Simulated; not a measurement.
# C3H12BNSi: molecular dynamics, part 2 of 3

The plan is to follow the molecule's vibrations and see whether its bonds hold. The start is relaxed first. Runs: 162 steps of 1 fs under a Langevin thermostat, set from 300 K to 900 K by a schedule; 166 steps of 0.5 fs at constant energy, with velocities drawn for 700 K; 40 steps of 2 fs under a Langevin thermostat at 500 K. SMILES of the start: B[SiH2]CNCC.

RKS B3LYP/STO-3G. Earlier steps stand in the parts before.

## (8) Run 2

166 steps of 0.5 fs at constant energy, with velocities drawn for 700 K, from the relaxed start. H is given a mass of 2.014 u.

The input, input.yaml:

```yaml
crystal:
  periodic: [false, false, false]
  atoms:
    - { symbol: B, position_ang: [0.142603, -2.395193, 2.270163] }
    - { symbol: Si, position_ang: [0.682429, -0.512637, 2.110965] }
    - { symbol: C, position_ang: [0.713917, 0.134427, 0.329706] }
    - { symbol: "N", position_ang: [-0.643124, -0.067457, -0.337085] }
    - { symbol: C, position_ang: [-0.588195, 0.371114, -1.797017] }
    - { symbol: C, position_ang: [-0.65696, 1.920382, -1.930703] }
    - { symbol: H, position_ang: [-0.033806, -3.08976, 1.339817] }
    - { symbol: H, position_ang: [-0.004892, -2.886466, 3.326609] }
    - { symbol: H, position_ang: [-0.191459, 0.323615, 2.906138] }
    - { symbol: H, position_ang: [2.017809, -0.373733, 2.659212] }
    - { symbol: H, position_ang: [0.919237, 1.218088, 0.338225] }
    - { symbol: H, position_ang: [1.536519, -0.336977, -0.248904] }
    - { symbol: H, position_ang: [-0.753904, -1.122935, -0.397957] }
    - { symbol: H, position_ang: [0.32006, -0.003982, -2.320048] }
    - { symbol: H, position_ang: [-1.470131, -0.073171, -2.296417] }
    - { symbol: H, position_ang: [0.234126, 2.395669, -1.495009] }
    - { symbol: H, position_ang: [-1.547364, 2.306533, -1.41292] }
    - { symbol: H, position_ang: [-0.714465, 2.203884, -2.993075] }
basis:
  gaussian: { orbitals: STO-3G }
hamiltonian:
  xc: b3lyp
md:
  timestep: 0.5
  n_steps: 166
  ensemble: nve
  temperature: 700.0
  initial_velocities: maxwell_boltzmann
  seed: 770656
  masses: [{ species: H, mass: 2.014 }]
scf:
  lower_state_search: "off"
```

Launch:

```console
dft run input.yaml --threads 1 --pin off --max-ram 2048MiB --backend cpu --events-out ev --progress --plain --runs-dir out
```

Output, shortened:

```text
Warning: RAYON_NUM_THREADS=1 ignored (pool sized by the plan → 1); use --threads N
[...]
Functional definition: B3LYP
[...]
676 factors; integrals over basis functions are off by at most 2.2e-5 eV
[...]
mean field -13192.26217778 eV, -484.8066929969 hartree, gradient 8.1e-6 eV, S^2 0.000000; 0 other end points of the search recorded, 0 dependent functions left out
[...]
reference -13192.26242052 eV, -484.8067019173 hartree; 28, 28 occupied and 18, 18 virtual orbitals, 676 factors
[...]
md step    60: t =    30.00 fs  T =   294.1 K  F+E_penalty+E_count = -13191.41724060 eV  E_kin = 0.608321 eV  conserved = -13190.80891975 eV  (19 SCF iters)
[...]
md step    80: t =    40.00 fs  T =   399.2 K  F+E_penalty+E_count = -13191.63559412 eV  E_kin = 0.825522 eV  conserved = -13190.81007197 eV  (19 SCF iters)
md step    81: t =    40.50 fs  T =   411.3 K  F+E_penalty+E_count = -13191.66073249 eV  E_kin = 0.850601 eV  conserved = -13190.81013161 eV  (19 SCF iters)
```

## (9) More of the same log: dynamics from the start

Output, continued, shortened:

```text
md step    82: t =    41.00 fs  T =   422.4 K  F+E_penalty+E_count = -13191.68372612 eV  E_kin = 0.873555 eV  conserved = -13190.81017097 eV  (19 SCF iters)
[...]
md step   103: t =    51.50 fs  T =   403.1 K  F+E_penalty+E_count = -13191.64549036 eV  E_kin = 0.833650 eV  conserved = -13190.81184056 eV  (19 SCF iters)
[...]
Atom 15 at     0.257086     2.351071    -2.017317 Å, force    -0.420136    -0.409543    -0.028458 eV/Å
Atom 16 at    -1.318570     2.358980    -1.219785 Å, force    -0.126194    -0.593043    -0.075199 eV/Å
Atom 17 at    -1.205026     1.992942    -2.968252 Å, force    -0.097078     0.180999    -0.135300 eV/Å
Dipole moment:     0.210779    -0.084676    -0.160849 e Å
Checks for a lower state left out: stability, starts, cluster_reference, orbital_swaps, neighbouring_geometries, increment
```

Wall time 8.9 min (1 thread of Arm Neoverse V1, shared host); peak memory 0.1 GiB.

## (10) Frames and traces

One step in 9; energies are changes from step 0:

```
time (fs)  T (K)  potential energy change (meV/atom)  total energy change (meV/atom)
      0.0    700                                 0.0                            0.00
      4.5    304                                45.8                            0.35
      9.0    243                                52.8                            0.32
     13.5    435                                30.5                            0.12
     18.0    316                                44.4                            0.31
     22.5    333                                42.5                            0.31
     27.0    468                                26.8                            0.15
     31.5    252                                51.8                            0.31
     36.0    319                                44.0                            0.26
     40.5    411                                33.4                            0.24
     45.0    422                                32.2                            0.19
     49.5    317                                44.3                            0.28
     54.0    277                                49.0                            0.30
     58.5    392                                35.6                            0.13
     63.0    291                                47.3                            0.31
     67.5    328                                43.0                            0.29
     72.0    350                                40.3                            0.14
     76.5    290                                47.4                            0.27
     81.0    350                                40.5                            0.30
     83.0    343                                41.3                            0.34
```

time (fs), T (K) and a bar:
```
      0.0        700 ##############################
      3.5        308 #####
      7.0        386 ##########
     11.0        223 
     14.5        434 #############
     18.0        316 ######
     21.5        367 #########
     25.5        428 #############
     29.0        363 #########
     32.5        266 ###
     36.0        319 ######
     39.5        386 ##########
     43.5        454 ###############
     47.0        303 #####
     50.5        376 ##########
     54.0        277 ###
     57.5        347 ########
     61.5        250 ##
     65.0        417 ############
     68.5        288 ####
     72.0        350 ########
     76.0        244 #
     79.5        427 #############
     83.0        343 ########
```

## (11) Snapshots as a file

Positions (Å) and forces (eV/Å):

```xyz
18
time_fs=14.0 T=444 dE=0.5318
B     0.101   -2.417    2.186    0.396    0.715    1.579
Si    0.717   -0.492    2.131   -3.118   -0.856   -1.000
C     0.742    0.121    0.350   -0.452    0.380   -0.256
N    -0.647   -0.101   -0.292    0.153   -0.778    0.307
C    -0.594    0.373   -1.741    1.603    0.620   -0.395
C    -0.669    1.952   -1.982    0.638   -0.992   -0.112
H     0.034   -3.219    1.343   -0.045    0.098   -0.425
H    -0.128   -2.821    3.291   -0.040    0.059   -0.659
H    -0.390    0.378    2.714    1.640   -0.895    0.032
H     2.018   -0.507    2.674    0.842    0.504    0.738
H     0.832    1.218    0.396    0.292    0.124   -0.180
H     1.585   -0.255   -0.271   -0.181   -0.063    0.059
H    -0.770   -1.188   -0.375    0.317    1.327   -0.010
H     0.359   -0.002   -2.207   -0.472    0.228   -0.106
H    -1.420   -0.090   -2.275   -0.706   -0.304   -0.299
H     0.283    2.488   -1.750   -0.532   -0.458    0.074
H    -1.481    2.358   -1.390   -0.431    0.422    0.474
H    -0.904    2.138   -3.047    0.096   -0.131    0.178
18
time_fs=27.5 T=457 dE=0.5064
B     0.111   -2.371    2.190   -1.017   -0.762    2.099
Si    0.697   -0.546    2.099   -0.790    2.320    1.826
C     0.740    0.167    0.358    0.390   -0.261    0.070
N    -0.622   -0.073   -0.253   -0.346   -1.344   -1.463
C    -0.565    0.393   -1.733    0.774   -0.586    0.458
C    -0.702    1.903   -1.987    1.320    0.766   -0.928
H     0.124   -3.051    1.278    0.076   -0.781   -1.002
H    -0.358   -2.874    3.207    0.701    0.702   -1.158
H    -0.142    0.367    2.970    0.283   -1.026   -1.120
H     1.905   -0.332    2.848    0.743   -0.367   -0.305
H     0.897    1.251    0.349    0.139    0.279    0.205
H     1.533   -0.278   -0.270    0.274   -0.027    0.034
H    -0.655   -1.175   -0.399    0.002    1.667    0.373
H     0.362    0.034   -2.280   -0.651    0.152    0.557
H    -1.416   -0.072   -2.200   -0.925   -0.744   -0.555
H     0.294    2.401   -1.915   -0.584   -0.136    0.089
H    -1.401    2.434   -1.346   -0.453   -0.049    0.468
H    -1.037    2.009   -3.040    0.062    0.197    0.351
18
time_fs=41.5 T=432 dE=0.5582
B     0.081   -2.404    2.172   -0.842    0.569    2.259
Si    0.686   -0.533    2.131    1.451    0.042    0.202
C     0.781    0.214    0.370   -0.646   -0.862    0.124
N    -0.594   -0.008   -0.306    0.175   -2.760    2.112
C    -0.610    0.336   -1.739    3.370    1.577   -1.421
C    -0.707    1.898   -2.002    0.750   -0.855   -0.931
H     0.223   -2.984    1.212    0.008   -1.310   -1.024
H    -0.495   -2.887    3.164    0.997    0.572   -1.634
H    -0.185    0.205    2.977   -0.357    0.648    0.275
H     2.063   -0.401    2.706   -1.020   -0.218   -0.354
H     1.020    1.279    0.417   -0.053    0.454   -0.103
H     1.585   -0.292   -0.201    0.092    0.148   -0.060
H    -0.619   -1.135   -0.326   -0.265    2.298    0.014
H     0.345   -0.023   -2.251   -0.928    0.177    0.148
H    -1.429   -0.179   -2.179   -1.575   -0.725   -0.830
H     0.305    2.395   -1.997   -0.994   -0.485    0.170
H    -1.351    2.310   -1.240   -0.438    0.681    0.600
H    -1.176    2.057   -3.000    0.274    0.052    0.455
18
time_fs=55.5 T=234 dE=0.9693
B     0.069   -2.400    2.082   -1.258    0.137    3.506
Si    0.686   -0.498    2.178    2.051   -2.571   -2.523
C     0.792    0.207    0.409    0.147   -0.286   -0.103
N    -0.550    0.035   -0.263   -1.704   -2.581   -1.702
C    -0.591    0.320   -1.840    2.879    0.010    2.119
C    -0.744    1.848   -2.009    1.850    1.074   -0.471
H     0.224   -3.193    1.302    0.563   -0.745   -1.843
H    -0.510   -2.957    3.050    0.866    1.341   -1.337
H    -0.192    0.265    2.901   -0.998    1.403    1.604
H     2.119   -0.612    2.558   -0.984    0.419    0.447
H     0.978    1.280    0.435    0.107    0.687    0.122
H     1.659   -0.217   -0.138   -0.111   -0.290   -0.067
H    -0.796   -1.076   -0.217    0.858    2.432   -0.103
H     0.303   -0.148   -2.399   -0.991    0.936    0.717
H    -1.459   -0.150   -2.203   -2.049   -1.250   -0.629
H     0.267    2.337   -1.980   -0.688   -0.332   -0.182
H    -1.279    2.267   -1.161   -0.582   -0.011    0.408
H    -1.242    2.175   -2.939    0.043   -0.372    0.038
18
time_fs=69.0 T=285 dE=0.8646
B     0.072   -2.405    2.048   -1.696    1.571    4.057
Si    0.686   -0.526    2.158   -0.089    0.408    0.193
C     0.780    0.232    0.411   -0.545   -0.780   -0.252
N    -0.556    0.046   -0.333   -0.332   -3.077    3.026
C    -0.598    0.292   -1.776    3.482    1.614   -1.505
C    -0.716    1.846   -1.994    0.421   -0.272   -0.291
H     0.337   -3.062    1.186    0.319   -1.432   -1.452
H    -0.578   -2.788    3.064    1.164    0.151   -2.145
H     0.047    0.428    3.059   -0.530   -0.485   -0.350
H     1.965   -0.570    2.834    0.451   -0.189   -0.485
H     0.971    1.297    0.486    0.285    0.760   -0.176
H     1.613   -0.252   -0.125    0.289    0.115   -0.301
H    -0.820   -1.035   -0.163    0.631    2.269   -0.676
H     0.280   -0.064   -2.435   -0.869   -0.021    1.060
H    -1.468   -0.192   -2.116   -2.056   -0.974   -0.979
H     0.291    2.362   -2.026   -1.131   -0.546    0.174
H    -1.322    2.174   -1.143    0.024    0.704    0.052
H    -1.265    2.040   -2.931    0.184    0.182    0.048
18
time_fs=83.0 T=343 dE=0.7442
B     0.064   -2.323    2.078   -2.451   -1.270    2.836
Si    0.697   -0.535    2.140   -1.228    2.679    1.236
C     0.774    0.234    0.385    0.458   -0.861    0.486
N    -0.564    0.002   -0.247   -1.774   -1.881   -0.985
C    -0.589    0.319   -1.763    2.980   -0.211    1.703
C    -0.730    1.829   -1.993    1.091    1.458   -0.417
H     0.344   -2.936    1.204    0.727   -1.495   -2.075
H    -0.655   -2.961    2.890    1.317    1.445   -1.147
H    -0.094    0.373    3.100    0.943   -1.102   -1.365
H     1.990   -0.630    2.723    0.851    0.029    0.148
H     0.980    1.301    0.411   -0.162    0.788    0.190
H     1.600   -0.185   -0.211    0.342   -0.408   -0.089
H    -0.731   -1.100   -0.259    0.560    1.878    0.261
H     0.340   -0.160   -2.251   -1.131    1.012    0.210
H    -1.443   -0.152   -2.161   -1.879   -1.239   -0.751
H     0.257    2.351   -2.017   -0.420   -0.409   -0.029
H    -1.319    2.359   -1.220   -0.126   -0.593   -0.075
H    -1.205    1.993   -2.968   -0.097    0.181   -0.135
```

Reading of run 2. The temperature starts at 700 K and averages 338 K in the second half, where it ranges from 196 to 454 K; a mean near half the start is what vibrations about a minimum give, since they share energy equally between motion and strain. The total energy strays from its start by at most 0.44 meV/atom, 1.1 % of the mean kinetic energy, which is good for a step of 0.5 fs. The bonding pattern survives the run.

## (12) Run 3

40 steps of 2 fs under a Langevin thermostat at 500 K, starting from the last frame of an earlier run, with new velocities.

The input, input.yaml:

```yaml
crystal:
  periodic: [false, false, false]
  atoms:
    - { symbol: B, position_ang: [0.063555, -2.322637, 2.077809] }
    - { symbol: Si, position_ang: [0.696466, -0.5346, 2.140481] }
    - { symbol: C, position_ang: [0.774159, 0.234449, 0.384734] }
    - { symbol: "N", position_ang: [-0.563493, 0.001932, -0.246997] }
    - { symbol: C, position_ang: [-0.588601, 0.318926, -1.762629] }
    - { symbol: C, position_ang: [-0.729807, 1.829347, -1.993197] }
    - { symbol: H, position_ang: [0.344004, -2.936415, 1.203619] }
    - { symbol: H, position_ang: [-0.655298, -2.961062, 2.88959] }
    - { symbol: H, position_ang: [-0.093946, 0.37296, 3.099944] }
    - { symbol: H, position_ang: [1.989839, -0.630468, 2.722614] }
    - { symbol: H, position_ang: [0.979946, 1.300744, 0.41073] }
    - { symbol: H, position_ang: [1.600087, -0.184685, -0.211152] }
    - { symbol: H, position_ang: [-0.730612, -1.100196, -0.258844] }
    - { symbol: H, position_ang: [0.339797, -0.159665, -2.250776] }
    - { symbol: H, position_ang: [-1.443252, -0.151551, -2.160951] }
    - { symbol: H, position_ang: [0.257086, 2.351071, -2.017317] }
    - { symbol: H, position_ang: [-1.31857, 2.35898, -1.219785] }
    - { symbol: H, position_ang: [-1.205026, 1.992942, -2.968252] }
basis:
  gaussian: { orbitals: STO-3G }
hamiltonian:
  xc: b3lyp
md:
  timestep: 2.0
  n_steps: 40
  ensemble: nvt_langevin
  temperature: 500.0
  initial_velocities: maxwell_boltzmann
  seed: 934174
  friction: 0.02
scf:
  lower_state_search: "off"
```

Launch:

```console
dft run input.yaml --threads 1 --pin off --max-ram 2048MiB --backend cpu --events-out ev --progress --plain --runs-dir out
```

Output, shortened:

```text
Warning: RAYON_NUM_THREADS=1 ignored (pool sized by the plan → 1); use --threads N
[...]
[... 1 set-up line as earlier in the session ...]
[...]
680 factors; integrals over basis functions are off by at most 2.0e-5 eV
[...]
mean field -13191.51801634 eV, -484.7793455683 hartree, gradient 2.1e-6 eV, S^2 0.000000; 0 other end points of the search recorded, 0 dependent functions left out
[...]
reference -13191.51825999 eV, -484.7793545225 hartree; 28, 28 occupied and 18, 18 virtual orbitals, 680 factors
[...]
Atom 14 at    -1.757360    -0.155712    -1.969711 Å, force    -0.918728     0.096149    -0.295600 eV/Å
Atom 15 at     0.252037     2.309430    -1.704798 Å, force    -0.921147    -0.958753    -0.490542 eV/Å
Atom 16 at    -1.414556     2.518320    -1.366860 Å, force    -1.127851    -0.043029     0.237122 eV/Å
Atom 17 at    -0.915169     2.084821    -3.005930 Å, force    -0.503689     0.236361    -1.743177 eV/Å
Dipole moment:     0.114472    -0.070594    -0.128109 e Å
Checks for a lower state left out: stability, starts, cluster_reference, orbital_swaps, neighbouring_geometries, increment
```

Run time: 2.2 min. Hardware: 1 thread of Arm Neoverse V1, shared host; peak memory 0.1 GiB.

## (13) Frames and traces

One step in 2; energies are changes from step 0:

```
time (fs)  T (K)  potential energy change (meV/atom)
      0.0    472                                 0.0
      4.0    366                                14.3
      8.0    308                                17.0
     12.0    371                                 8.3
     16.0    414                                 4.2
     20.0    351                                 8.0
     24.0    285                                14.3
     28.0    389                                -1.8
     32.0    362                                 3.8
     36.0    332                                16.6
     40.0    402                                 5.5
     44.0    353                                 5.7
     48.0    393                                -5.1
     52.0    362                                 0.3
     56.0    305                                 5.0
     60.0    287                                 7.6
     64.0    281                                 5.2
     68.0    312                                -4.6
     72.0    429                                -5.2
     76.0    356                                11.4
     80.0    261                                15.9
```

time (fs), T (K) and a bar:
```
      0.0        472 ##############################
      4.0        366 ###############
      6.0        311 #######
     10.0        314 #######
     14.0        388 ##################
     18.0        307 ######
     20.0        351 #############
     24.0        285 ###
     28.0        389 ##################
     32.0        362 ##############
     34.0        315 ########
     38.0        414 ######################
     42.0        446 ##########################
     46.0        370 ################
     48.0        393 ###################
     52.0        362 ##############
     56.0        305 ######
     60.0        287 ####
     62.0        324 #########
     66.0        295 #####
     70.0        397 ###################
     74.0        459 ############################
     76.0        356 ##############
     80.0        261
```

(Part 2 of 3 ends here.)
